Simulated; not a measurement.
# HfGe2: the cost of one run

Computed with an electronic-structure code (DFT PBE, scalar-relativistic, plane waves, PAW, unless a step's input says otherwise).

2 further runs of the same task are left out: 1 that didn't finish, 1 set aside as unsound or not needed.

## (1) The system as given

It takes space group P6/mmm (No. 191, hexagonal). Conventional cell: a = 3.099 Å, b = 3.099 Å, c = 7.911 Å, α = 90.00°, β = 90.00°, γ = 120.00°. Hf (site symmetry 6/mmm) is surrounded by 2 Ge at 2.69 Å. Ge (site symmetry 6mm) has 1 Ge at 2.52 Å and 1 Hf at 2.69 Å as nearest neighbours.

Coordinates:

```cif
data_structure
_symmetry_space_group_name_H-M 'P6/mmm'
_symmetry_Int_Tables_number 191
_cell_length_a 3.0991
_cell_length_b 3.0991
_cell_length_c 7.9107
_cell_angle_alpha 90.000
_cell_angle_beta 90.000
_cell_angle_gamma 120.000
_cell_volume 65.80
loop_
_atom_site_label
_atom_site_type_symbol
_atom_site_symmetry_multiplicity
_atom_site_Wyckoff_symbol
_atom_site_fract_x
_atom_site_fract_y
_atom_site_fract_z
_atom_site_occupancy
Hf1 Hf 1 a 0.00000 0.00000 0.00000 1
Ge1 Ge 2 e 0.00000 0.00000 0.65952 1
```

The cell was relaxed beforehand at this level, from a generated guess; it is a trial structure. At a tolerance of 0.05 Å it has space group P6/mmm (No. 191); it has 21.93 Å³/atom, an uncorrected energy of +0.42 eV/atom over the elements.

## (2) Static run: bands, density of states and charges

Contents of input.yaml:

```yaml
crystal:
  lattice:
    - [3.0990965099, 0.0, 0.0]
    - [-1.5495482549, 2.6838963063, 0.0]
    - [0.0, 0.0, 7.9107184604]
  atoms:
    - { symbol: Hf, position: [0.0, 0.0, 0.0] }
    - { symbol: Ge, position: [0.0, 0.0, 0.6595225708] }
    - { symbol: Ge, position: [0.0, 0.0, 0.3404774292] }
basis:
  ecutwfc: 420
kpoints:
  mp_grid: { grid: [18, 18, 6] }
  band_path:
    path:
      - [[0.0, 0.0, 0.0], [0.5, 0.0, 0.0], [0.33333333, 0.33333333, 0.0], [0.0, 0.0, 0.0], [0.0, 0.0, 0.5], [0.5, 0.0, 0.5], [0.33333333, 0.33333333, 0.5], [0.0, 0.0, 0.5]]
      - [[0.5, 0.0, 0.5], [0.5, 0.0, 0.0]]
      - [[0.33333333, 0.33333333, 0.5], [0.33333333, 0.33333333, 0.0]]
    npoints: 14
hamiltonian:
  xc: pbe
scf:
  occupations: { method: gaussian, width: 0.1 }
  n_extra_bands: 7
output:
  forces: true
  stress: true
  eigenvalues: true
  populations: true
  dos: { projected: true, de: 0.02, nscf_kmesh: { grid: [22, 22, 8] } }
  bader: true
  write_density: true
  write_potential: true
  elf: true
  volumetric_format: npy
```

On the command line:

```
dft run input.yaml --threads 1 --pin off --max-ram 2560MiB --backend cpu --events-out ev --progress --plain --runs-dir out
```

Q: Estimate wall time and peak memory on 1 thread of Intel Xeon at 2.50GHz (Skylake/Cascade Lake), shared host.

About 2.4 min, with a peak of 0.66 GiB.
